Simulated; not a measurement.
**NiBi3: a trial structure relaxed**

Aim: relax NiBi3 from this start, Ni3Sn (D0_19) type (P6_3/mmc, No. 194), and see where it ends.

Program: an electronic-structure code. Level of theory: DFT PBE, scalar-relativistic, plane waves, PAW. These are calculated values, not measurements.

## 1. Starting point

Symmetry: P6_3/mmc, No. 194, hexagonal system. Conventional cell: a = 6.801 Å, b = 6.801 Å, c = 5.459 Å, α = 90.00°, β = 90.00°, γ = 120.00°. Ni (site symmetry -6m2) has 12 Bi at 3.36 to 3.40 Å as nearest neighbours. Bi (site symmetry mm2) is surrounded by 4 Ni at 3.36 to 3.40 Å and 8 Bi at 3.36 to 3.41 Å.

Coordinates:

```
CELL_PARAMETERS angstrom
6.80064 0.00000 0.00000
-3.40032 5.88953 0.00000
0.00000 0.00000 5.45857
ATOMIC_POSITIONS crystal
Ni 0.33333 0.66667 0.25000
Ni 0.66667 0.33333 0.75000
Bi 0.83300 0.66600 0.25000
Bi 0.16700 0.83300 0.75000
Bi 0.33400 0.16700 0.25000
Bi 0.16700 0.33400 0.75000
Bi 0.83300 0.16700 0.25000
Bi 0.66600 0.83300 0.75000
```

## 2. Quick check of gap, pressure and forces

File input.yaml:

```yaml
crystal:
  lattice:
    - [6.8006445532, 0.0, 0.0]
    - [-3.4003222766, 5.8895309452, 0.0]
    - [0.0, 0.0, 5.4585665411]
  atoms:
    - { symbol: Ni, position: [0.3333333333, 0.6666666667, 0.25], spin: 2.0 }
    - { symbol: Ni, position: [0.6666666667, 0.3333333333, 0.75], spin: 2.0 }
    - { symbol: Bi, position: [0.833, 0.666, 0.25] }
    - { symbol: Bi, position: [0.167, 0.833, 0.75] }
    - { symbol: Bi, position: [0.334, 0.167, 0.25] }
    - { symbol: Bi, position: [0.167, 0.334, 0.75] }
    - { symbol: Bi, position: [0.833, 0.167, 0.25] }
    - { symbol: Bi, position: [0.666, 0.833, 0.75] }
basis:
  ecutwfc: 420
kpoints:
  mp_grid: { grid: [3, 3, 4] }
hamiltonian:
  xc: pbe
scf:
  occupations: { method: gaussian, width: 0.1 }
  lower_state_search: "off"
output:
  forces: true
  stress: true
  eigenvalues: true
  populations: true
magnetization:
  spin_polarized: true
```

Launch:

```console
$ dft run input.yaml --threads 1 --pin off --max-ram 2560MiB --backend cpu --events-out ev --progress --plain --runs-dir out
```

Standard output, cut to the lines that bear on the results:

```text
Warning: RAYON_NUM_THREADS=1 ignored (pool sized by the plan → 1); use --threads N
[...]
Pseudopotentials: kind: paw
Pseudopotential: Ni, paw, valence charge 18, recommended cutoff 420 eV (normal), Ni.paw
Pseudopotential: Bi, paw, valence charge 15, recommended cutoff 420 eV (normal), Bi.paw
Functional definition: PBE
[...]
Crystal: 8 atoms, lattice volume = 218.630 Å³
Basis set: ecut = 420 eV, 4303 PW (Γ), exchange–correlation on 96×96×80 points (8 copies of the dense FFT grid, shifted against one another)
Bands: 78, of which v1, the nominal top of the filled ones, is band 63 counted from 1 (62 counted from 0)
Symmetry: 24 space group operations
Space group: P63/mmc (ITA 194), of the structure as read, at distance tolerance 6.0e-5 Å
Magnetic group: BNS 194.263 (UNI 1493), of the structure as read, at distance tolerance 6.0e-5 Å
k-points: 9 of 36
[...]
WARN: the starting moments were not kept: the SCF closed with an absolute magnetisation of 7.2e-5 μB, where they sum to 4 μB in size (2 sites). That is at most 0.1 of that sum. Measured as dr2_m measures the in/out step, that magnetisation stands 4.5e-9 eV from none, at or under the [...]
  atom   3  Bi     0.00000000    -0.82281851     0.00000000
  atom   4  Bi     0.71258173    -0.41140925     0.00000000
  atom   5  Bi     0.71258173     0.41140925     0.00000000
  atom   6  Bi     0.00000000     0.82281851     0.00000000
  atom   7  Bi    -0.71258173     0.41140925     0.00000000
  atom   8  Bi    -0.71258173    -0.41140925     0.00000000
[...]
--- Stress (GPa, compression-positive) ---
       -2.008542       0.000000       0.000000
        0.000000      -2.008542       0.000000
        0.000000       0.000000      -1.321773
  P = ⅓ Tr σ = -1.7796 GPa (-17.796 kbar)
--- Band table (eV; the first three rows and the last of 18) ---
[...]
--- Löwdin populations: 8 sites ---
  site symbol       q [e]    m [muB]
     0     Ni     17.6877     0.0000
     1     Ni     17.6877     0.0000
     2     Bi     15.0062     0.0000
     3     Bi     15.0062     0.0000
     4     Bi     15.0062     0.0000
     5     Bi     15.0062     0.0000
     6     Bi     15.0062     0.0000
     7     Bi     15.0062     0.0000
  spilling = 0.004660 (of n_electrons = 126.000000)
```

Wall time 54 s (1 thread of Intel Xeon Platinum 8259CL at 2.50GHz (Skylake/Cascade Lake), shared host); peak memory 0.72 GiB.

Per atom:

```
atom  Löwdin electrons
 Ni1             17.69
 Ni2             17.69
 Bi3             15.01
 Bi4             15.01
 Bi5             15.01
 Bi6             15.01
 Bi7             15.01
 Bi8             15.01
```

The Löwdin counts miss 0.59 of the 126 electrons, which the atomic orbitals do not span, so they are no charges.

Read-out: pressure -1.8 GPa, largest force 0.82 eV/Å, gap on this mesh none (metal). Stress or forces are large, so a loose relaxation on a coarse mesh comes first.

## 3. Coarse relaxation

input.yaml, as its differences from that of step 2:

```diff
@@ -6,4 +6,4 @@
   atoms:
-    - { symbol: Ni, position: [0.3333333333, 0.6666666667, 0.25], spin: 2.0 }
-    - { symbol: Ni, position: [0.6666666667, 0.3333333333, 0.75], spin: 2.0 }
+    - { symbol: Ni, position: [0.3333333333, 0.6666666667, 0.25] }
+    - { symbol: Ni, position: [0.6666666667, 0.3333333333, 0.75] }
     - { symbol: Bi, position: [0.833, 0.666, 0.25] }
@@ -27,4 +27,6 @@
   eigenvalues: true
-  populations: true
-magnetization:
-  spin_polarized: true
+relax:
+  adjacent_minimum: "off"
+  f_tol: 0.04
+  max_steps: 70
+  cell: { stress_tol: 0.4 }
```

Launch:

```console
$ dft run input.yaml --threads 1 --pin off --max-ram 2560MiB --backend cpu --events-out ev --progress --plain --runs-dir out
```

Standard output:

```text
Warning: RAYON_NUM_THREADS=1 ignored (pool sized by the plan → 1); use --threads N
Engine: dft, x86_64-unknown-linux-gnu
[... 4 set-up lines as earlier in the session ...]
  parameter kappa = 0.804
  parameter beta = 0.06672455060314922
  exchange = pbe_x(kappa = kappa, mu = beta*pi^2/3)
  correlation = pbe_c(beta = beta)
Crystal: 8 atoms, lattice volume = 218.630 Å³
Basis set: ecut = 420 eV, 4303 PW (Γ), exchange–correlation on 96×96×80 points (8 copies of the dense FFT grid, shifted against one another)
Bands: 76, of which v1, the nominal top of the filled ones, is band 63 counted from 1 (62 counted from 0)
[... 2 set-up lines as earlier in the session ...]
k-points: 9 of 36
Non-local potential: Ni, projectors of the file, l = 0: 3, l = 1: 2, l = 2: 3, l = 3: 1
Non-local potential: Bi, projectors of the file, l = 0: 2, l = 1: 2, l = 2: 2, l = 3: 2
PAW form: soft (Blöchl's): semilocal exchange-correlation on the pseudo side does not see the compensation charge
PAW one-centre angular grid: Ni, 590 points (default); XC on 64 Gauss nodes
PAW one-centre angular grid: Bi, 590 points (default); XC on 64 Gauss nodes
Initial density: superposition of atomic densities (neutral atoms: chi_scale 0, normalization atom), corrected by the library's trained network
Initial wavefunctions: pseudopotential atomic-orbital guess
Functional: x = pbe(κ = 0.804, μ = 0.2195149727645171), c = pbe(β = 0.06672455060314922)
SCF iter   1: F=—  HF=-86055.205894 eV  |F-HF|=—  |Δ(HF+E_count)|=         —  Δρ=9.95e-3  dr2=1.61e-1  ethr=1.77e-3  ⟨swp⟩=6.8  Hψ=2584  notcnv=0  defer=5
preconditioner: auto → Resta (q_TF=auto, 2.489 Å⁻¹)  ε∞=3.4  [insulator: Δε(μ)=0.147 eV  Ē_g=16.880 eV  σ=0.100 eV  W_gap=0.56  n_scr=58 (ndim 8)  ℏωp=26.3 eV  f_vac=0.000  D(μ)=6.38/eV (n_scr^D=44)  ε∞_Penn≈3.4]
SCF iter   2: F=—  HF=-86055.194008 eV  |F-HF|=—  |Δ(HF+E_count)|=   1.19e-2  Δρ=3.59e-3  dr2=3.15e-2  ethr=1.28e-4  ⟨swp⟩=1.0  Hψ=792  notcnv=0  defer=5
SCF iter   3: F=—  HF=-86055.192608 eV  |F-HF|=—  |Δ(HF+E_count)|=   1.40e-3  Δρ=6.91e-4  dr2=1.32e-3  ethr=2.50e-5  ⟨swp⟩=1.1  Hψ=645  notcnv=0  defer=5
SCF iter   4: F=—  HF=-86055.192713 eV  |F-HF|=—  |Δ(HF+E_count)|=   1.04e-4  Δρ=9.50e-5  dr2=1.41e-5  ethr=1.05e-6  ⟨swp⟩=1.7  Hψ=719  notcnv=0  defer=5
SCF iter   5: F=—  HF=-86055.192520 eV  |F-HF|=—  |Δ(HF+E_count)|=   1.93e-4  Δρ=1.70e-5  dr2=8.74e-7  ethr=1.12e-8  ⟨swp⟩=2.8  Hψ=1187  notcnv=0  defer=5
SCF iter   6: F=-86055.192520 eV  HF=-86055.192520 eV  |F-HF|=1.54e-8  |Δ(HF+E_count)|=   8.61e-8  Δρ=4.64e-6  dr2=4.44e-8  ethr=7.94e-11  ⟨swp⟩=10.6  Hψ=3682  notcnv=0
SCF 1 converged in 6 iterations: F = -86055.192520 eV  dr2 = 4.44e-8
relax step   1: F+E_penalty+E_count = -86055.19252024 eV  Δ(F+E_penalty+E_count) = +0.000e0 eV  max|allowed force component| = 8.228e-1 eV/Å  Δτ_max = 0.0000 Å  P = -1.780 GPa  Ω = 218.630 Å³  (6 SCF iters, dr2 threshold 1.00e-7 eV, accepted)
[... from here on, the SCF cycles and remarks between the steps are left out ...]
relax step   2: F+E_penalty+E_count = -86055.39196918 eV  Δ(F+E_penalty+E_count) = -1.994e-1 eV  max|allowed force component| = 7.895e-1 eV/Å  Δτ_max = 0.1684 Å  P = +1.683 GPa  Ω = 208.228 Å³  energy of the carried Pulay correction = +2.458e-3 eV  (8 SCF iters, dr2 threshold 8.00e-7 eV, accepted)
relax step   3: F+E_penalty+E_count = -86055.61483667 eV  Δ(F+E_penalty+E_count) = -2.229e-1 eV  max|allowed force component| = 2.451e-1 eV/Å  Δτ_max = 0.0657 Å  P = -0.691 GPa  Ω = 212.707 Å³  energy of the carried Pulay correction = +1.385e-3 eV  (6 SCF iters, dr2 threshold 8.00e-7 eV, accepted)
relax step   4: F+E_penalty+E_count = -86055.70403932 eV  Δ(F+E_penalty+E_count) = -8.920e-2 eV  max|allowed force component| = 2.116e-1 eV/Å  Δτ_max = 0.0206 Å  P = -0.141 GPa  Ω = 211.190 Å³  energy of the carried Pulay correction = +1.746e-3 eV  (6 SCF iters, dr2 threshold 8.00e-7 eV, accepted)
relax step   5: F+E_penalty+E_count = -86055.80381813 eV  Δ(F+E_penalty+E_count) = -9.978e-2 eV  max|allowed force component| = 2.093e-1 eV/Å  Δτ_max = 0.0219 Å  P = +0.037 GPa  Ω = 211.277 Å³  energy of the carried Pulay correction = +1.725e-3 eV  (6 SCF iters, dr2 threshold 8.00e-7 eV, accepted)
relax step   6: F+E_penalty+E_count = -86056.06050713 eV  Δ(F+E_penalty+E_count) = -2.567e-1 eV  max|allowed force component| = 6.292e-2 eV/Å  Δτ_max = 0.0641 Å  P = +0.516 GPa  Ω = 212.798 Å³  energy of the carried Pulay correction = +1.363e-3 eV  (7 SCF iters, dr2 threshold 8.00e-7 eV, accepted)
relax step   7: F+E_penalty+E_count = -86056.50113187 eV  Δ(F+E_penalty+E_count) = -4.406e-1 eV  max|allowed force component| = 6.796e-2 eV/Å  Δτ_max = 0.0505 Å  P = +1.070 GPa  Ω = 213.380 Å³  energy of the carried Pulay correction = +1.226e-3 eV  (6 SCF iters, dr2 threshold 8.00e-7 eV, accepted)
relax step   8: F+E_penalty+E_count = -86056.97978477 eV  Δ(F+E_penalty+E_count) = -4.787e-1 eV  max|allowed force component| = 3.515e-2 eV/Å  Δτ_max = 0.0453 Å  P = +1.946 GPa  Ω = 212.815 Å³  energy of the carried Pulay correction = +1.359e-3 eV  (8 SCF iters, dr2 threshold 8.00e-7 eV, accepted)
relax step   9: F+E_penalty+E_count = -86057.26046730 eV  Δ(F+E_penalty+E_count) = -2.807e-1 eV  max|allowed force component| = 6.285e-2 eV/Å  Δτ_max = 0.0473 Å  P = +0.233 GPa  Ω = 219.539 Å³  energy of the carried Pulay correction = -2.094e-4 eV  (9 SCF iters, dr2 threshold 8.00e-7 eV, accepted)
relax step  10: F+E_penalty+E_count = -86057.29687081 eV  Δ(F+E_penalty+E_count) = -3.640e-2 eV  max|allowed force component| = 1.170e-1 eV/Å  Δτ_max = 0.0006 Å  P = -0.071 GPa  Ω = 219.560 Å³  energy of the carried Pulay correction = -2.142e-4 eV  (8 SCF iters, dr2 threshold 8.00e-7 eV, accepted)
relax step  11: F+E_penalty+E_count = -86057.31288152 eV  Δ(F+E_penalty+E_count) = -1.601e-2 eV  max|allowed force component| = 4.406e-2 eV/Å  Δτ_max = 0.0085 Å  P = -0.050 GPa  Ω = 217.743 Å³  energy of the carried Pulay correction = +2.050e-4 eV  (8 SCF iters, dr2 threshold 8.00e-7 eV, accepted)
relax step  12: F+E_penalty+E_count = -86057.31532705 eV  Δ(F+E_penalty+E_count) = -2.446e-3 eV  max|allowed force component| = 4.853e-2 eV/Å  Δτ_max = 0.0122 Å  P = -0.065 GPa  Ω = 217.384 Å³  energy of the carried Pulay correction = +2.883e-4 eV  (7 SCF iters, dr2 threshold 1.21e-7 eV, accepted)
relax step  13: F+E_penalty+E_count = -86057.31639704 eV  Δ(F+E_penalty+E_count) = -1.070e-3 eV  max|allowed force component| = 6.217e-3 eV/Å  Δτ_max = 0.0061 Å  P = +0.085 GPa  Ω = 217.321 Å³  energy of the carried Pulay correction = +3.029e-4 eV  (6 SCF iters, dr2 threshold 1.47e-7 eV, accepted)
relax step  14: F+E_penalty+E_count = -86057.53663087 eV  Δ(F+E_penalty+E_count) = -2.202e-1 eV  max|allowed force component| = 7.289e-3 eV/Å  Δτ_max = 0.0000 Å  P = +1.867 GPa  Ω = 217.321 Å³  stress off target by 2.76e0 GPa  SCF on the basis re-selected at this cell (its energy is not comparable with the rows above)  (10 SCF iters)
relax step  15: F+E_penalty+E_count = -86057.69927822 eV  Δ(F+E_penalty+E_count) = -1.626e-1 eV  max|allowed force component| = 1.333e-2 eV/Å  Δτ_max = 0.0416 Å  P = -0.910 GPa  Ω = 232.789 Å³  energy of the carried Pulay correction = -3.504e-3 eV  (9 SCF iters, dr2 threshold 8.00e-7 eV, accepted)
relax step  16: F+E_penalty+E_count = -86057.93264832 eV  Δ(F+E_penalty+E_count) = -2.334e-1 eV  max|allowed force component| = 2.103e-1 eV/Å  Δτ_max = 0.0149 Å  P = -0.379 GPa  Ω = 234.733 Å³  energy of the carried Pulay correction = -3.786e-3 eV  (6 SCF iters, dr2 threshold 8.00e-7 eV, accepted)
relax step  17: F+E_penalty+E_count = -86057.65924025 eV  Δ(F+E_penalty+E_count) = +2.734e-1 eV  max|allowed force component| = 3.307e-2 eV/Å  Δτ_max = 0.0342 Å  P = +1.271 GPa  Ω = 229.736 Å³  energy of the carried Pulay correction = -2.514e-3 eV  (7 SCF iters, dr2 threshold 8.00e-7 eV, rejected (line search))
relax step  18: F+E_penalty+E_count = -86057.98499256 eV  Δ(F+E_penalty+E_count) = -5.234e-2 eV  max|allowed force component| = 4.587e-2 eV/Å  Δτ_max = 0.0525 Å  P = +0.207 GPa  Ω = 227.435 Å³  energy of the carried Pulay correction = -2.125e-3 eV  (9 SCF iters, accepted)
relax step  19: F+E_penalty+E_count = -86057.98924054 eV  Δ(F+E_penalty+E_count) = -4.248e-3 eV  max|allowed force component| = 7.172e-3 eV/Å  Δτ_max = 0.0134 Å  P = -0.107 GPa  Ω = 230.132 Å³  energy of the carried Pulay correction = -2.726e-3 eV  (7 SCF iters, dr2 threshold 1.32e-7 eV, accepted)
relax step  20: F+E_penalty+E_count = -86057.99618592 eV  Δ(F+E_penalty+E_count) = -6.945e-3 eV  max|allowed force component| = 8.106e-3 eV/Å  Δτ_max = 0.0000 Å  P = -0.042 GPa  Ω = 230.132 Å³  stress off target by 5.14e-2 GPa  SCF on the basis re-selected at this cell (its energy is not comparable with the rows above)  (8 SCF iters)
basis re-selected at this cell: Δ(F+E_penalty+E_count) = -6.945e-3 eV, ΔP = +0.065 GPa vs the last step (what re-selecting the basis moved, of the pressure what is left beyond the Pulay correction that the steps carried, after the strain that the cell walked since its last selection, with what the two solves' SCF thresholds leave and, on support functions, any second-order correction that the steps lacked; it is no measure of the basis error at this ecutwfc). The dense FFT grid was sized anew with the basis: this SCF ran on 60×60×24 points, the steps before it on 54×54×27, so part of this shift can come from that change (see relax.cell in the input reference). This SCF's stress stands 5.14e-2 GPa from its target on what of the cell is left free (relax.cell.stress_tol is 4.00e-1 GPa) and its largest allowed force component is 8.11e-3 eV/Å (relax.f_tol is 4.00e-2 eV/Å): within both
SCF converged after 8 iterations
Free energy (F): -86057.996186 eV
Harris-Foulkes:  -86057.996186 eV  (|F-HF|=5.68e-10)
Internal energy: -86057.966754 eV  (E = F + TS)
E sigma→0 (E₀):  -86057.981470 eV
Entropy (-TS):   -0.029432 eV (-3.679 meV/atom)
Fermi energy:    10.762011 eV
--- Per-component energies (eV) ---
  E_band       = -1397.268150
  E_kinetic    = 2382.825933
  E_local      = -20981.767559  (includes V_loc(G=0)·N_el)
  E_nonlocal   = 4645.638717
  E_hartree    = 8215.969747
  E_xc         = -1074.326796
  E_vxc        = -1080.413126  (∫ρ·V_xc dr)
  E_paw        = -67254.251965  (= ΣΔE_a)
  E_vpaw       = -2795.481950  (= ΣTr[D̂ρ^β])
  E_aug_tail   = -0.001529  (compensation charges beyond the density's cutoff)
  E_ewald      = -11992.053303
  E_smearing   = -0.029432  (= −TS)
  E_closure    = -0.000000  (closes the sum)
  Σ components = -86057.996186   (vs F -86057.996186, Δ=0.00e0)
--- Forces (eV/Å), atoms counted from 1 ---
  atom   1  Ni    -0.00000000     0.00000000     0.00000000
  atom   2  Ni    -0.00000000    -0.00000000     0.00000000
  atom   3  Bi     0.00000000    -0.00810601     0.00000000
  atom   4  Bi     0.00702001    -0.00405300     0.00000000
  atom   5  Bi     0.00702001     0.00405300     0.00000000
  atom   6  Bi     0.00000000     0.00810601     0.00000000
  atom   7  Bi    -0.00702001     0.00405300     0.00000000
  atom   8  Bi    -0.00702001    -0.00405300     0.00000000
  max |Σ_I F_I| component: 4.34e-18 eV/Å
--- Stress (GPa, compression-positive) ---
       -0.036901      -0.000000       0.000000
        0.000000      -0.036901       0.000000
        0.000000       0.000000      -0.051404
  P = ⅓ Tr σ = -0.0417 GPa (-0.417 kbar)
--- Band table (eV; the first three rows and the last of 9) ---
  k-point 0: bands = ["-92.1271", "-92.1271", "-52.6084", "-52.6084", "-52.5248", "-52.5248", "-52.5248", "-52.5248", "-12.1555", "-12.1398", "-12.1398", "-12.1387", "-12.1031", "-12.1031", "-12.1001", "-12.0998", "-12.0981", "-12.0981", "-12.0833", "-12.0833", "-12.0751", "-12.0646", "-12.0641", "-12.0641", "-12.0606", "-12.0606", "-12.0560", "-12.0412", "-12.0412", "-12.0175", "-12.0065", "-12.0065", "-12.0053", "-12.0053", "-11.9845", "-11.9845", "-11.9663", "-11.9568", "-2.2843", "-0.7659", "-0.7659", "-0.4225", "0.1406", "0.1406", "5.2999", "7.5905", "7.5905", "8.0223", "8.3640", "8.5726", "8.5726", "8.8944", "8.8944", "8.9150", "8.9150", "8.9705", "9.1184", "9.1184", "9.6709", "9.9504", "9.9504", "11.1194", "11.1194", "11.4083", "13.2931", "13.2931", "13.4268", "13.6076", "13.6745", "13.6745", "14.8938", "14.8938", "15.9070", "16.0458", "16.3434", "17.1256"]
[... 3 lines left out ...]
--- Relaxed structure (18 steps of the walk, 17 accepted, 2 SCFs on fresh bases) ---
  F+E_penalty+E_count = -86057.99618592 eV   max|allowed force component| = 8.106e-3 eV/Å   (the final SCF, on the basis selected at the relaxed cell)
  cell:  # Å, volume = 230.1317 Å³
    - [8.644101030980051, -3.478623396142666e-33, 0.0]
    - [-4.322050515490026, 7.486011085707982, 0.0]
    - [0.0, 0.0, 3.556363494193338]
  atoms:
    - { symbol: Ni, position: [0.3333333333333333, 0.6666666666666667, 0.24999999999999997] }
    - { symbol: Ni, position: [0.6666666666666667, 0.3333333333333333, 0.7499999999999999] }
    - { symbol: Bi, position: [0.8028061008464005, 0.6056122016928008, 0.24999999999999997] }
    - { symbol: Bi, position: [0.19719389915359956, 0.8028061008464004, 0.7499999999999999] }
    - { symbol: Bi, position: [0.39438779830719917, 0.19719389915359958, 0.24999999999999997] }
    - { symbol: Bi, position: [0.19719389915359958, 0.39438779830719917, 0.7499999999999999] }
    - { symbol: Bi, position: [0.8028061008464005, 0.19719389915359958, 0.24999999999999997] }
    - { symbol: Bi, position: [0.6056122016928008, 0.8028061008464004, 0.7499999999999999] }
```

Run time: 5.2 min. Hardware: 1 thread of Intel Xeon Platinum 8259CL at 2.50GHz (Skylake/Cascade Lake), shared host; peak memory 0.62 GiB.

Relaxation path:

```
step  energy from step 1 (eV/cell)  largest force component (eV/Å)  pressure (GPa)  volume (Å³)
   1                        0.0000                          0.8228           -1.78       218.63
   2                       -0.1994                          0.7895            1.68       208.23
   3                       -0.4223                          0.2451           -0.69       212.71
   4                       -0.5115                          0.2116           -0.14       211.19
   5                       -0.6113                          0.2093            0.04       211.28
   6                       -0.8680                          0.0629            0.52       212.80
   7                       -1.3086                          0.0680            1.07       213.38
   8                       -1.7873                          0.0352            1.95       212.82
   9                       -2.0679                          0.0628            0.23       219.54
  10                       -2.1044                          0.1170           -0.07       219.56
  11                       -2.1204                          0.0441           -0.05       217.74
  12                       -2.1228                          0.0485           -0.06       217.38
  13                       -2.1239                          0.0062            0.08       217.32
  14                       -2.3441                          0.0073            1.87       217.32
  15                       -2.5068                          0.0133           -0.91       232.79
  16                       -2.7401                          0.2103           -0.38       234.73
  17                       -2.4667                          0.0331            1.27       229.74
  18                       -2.7925                          0.0459            0.21       227.43
  19                       -2.7967                          0.0072           -0.11       230.13
  20                       -2.8037                          0.0081           -0.04       230.13
```

Step 1 is the start. Steps 14, 20 each repeat the geometry before them on a plane-wave basis chosen anew, so the energy can jump there without any move. Step 17 was tried and not accepted.

|  | before | after | change |
| --- | --- | --- | --- |
| a (Å) | 6.801 | 8.644 | +27.1 % |
| b (Å) | 6.801 | 8.644 | +27.1 % |
| c (Å) | 5.459 | 3.556 | -34.8 % |
| volume (Å³/atom) | 27.33 | 28.77 | +5.3 % |
| shortest distance (Å) | 3.360 | 2.705 | -19.5 % |
| space group (0.01 Å) | P6_3/mmc | P6_3/mmc | same |

Forces and stress were held to the start's 24 operations: a distortion of lower symmetry was not tested.

(Continued in part 2 of 3.)
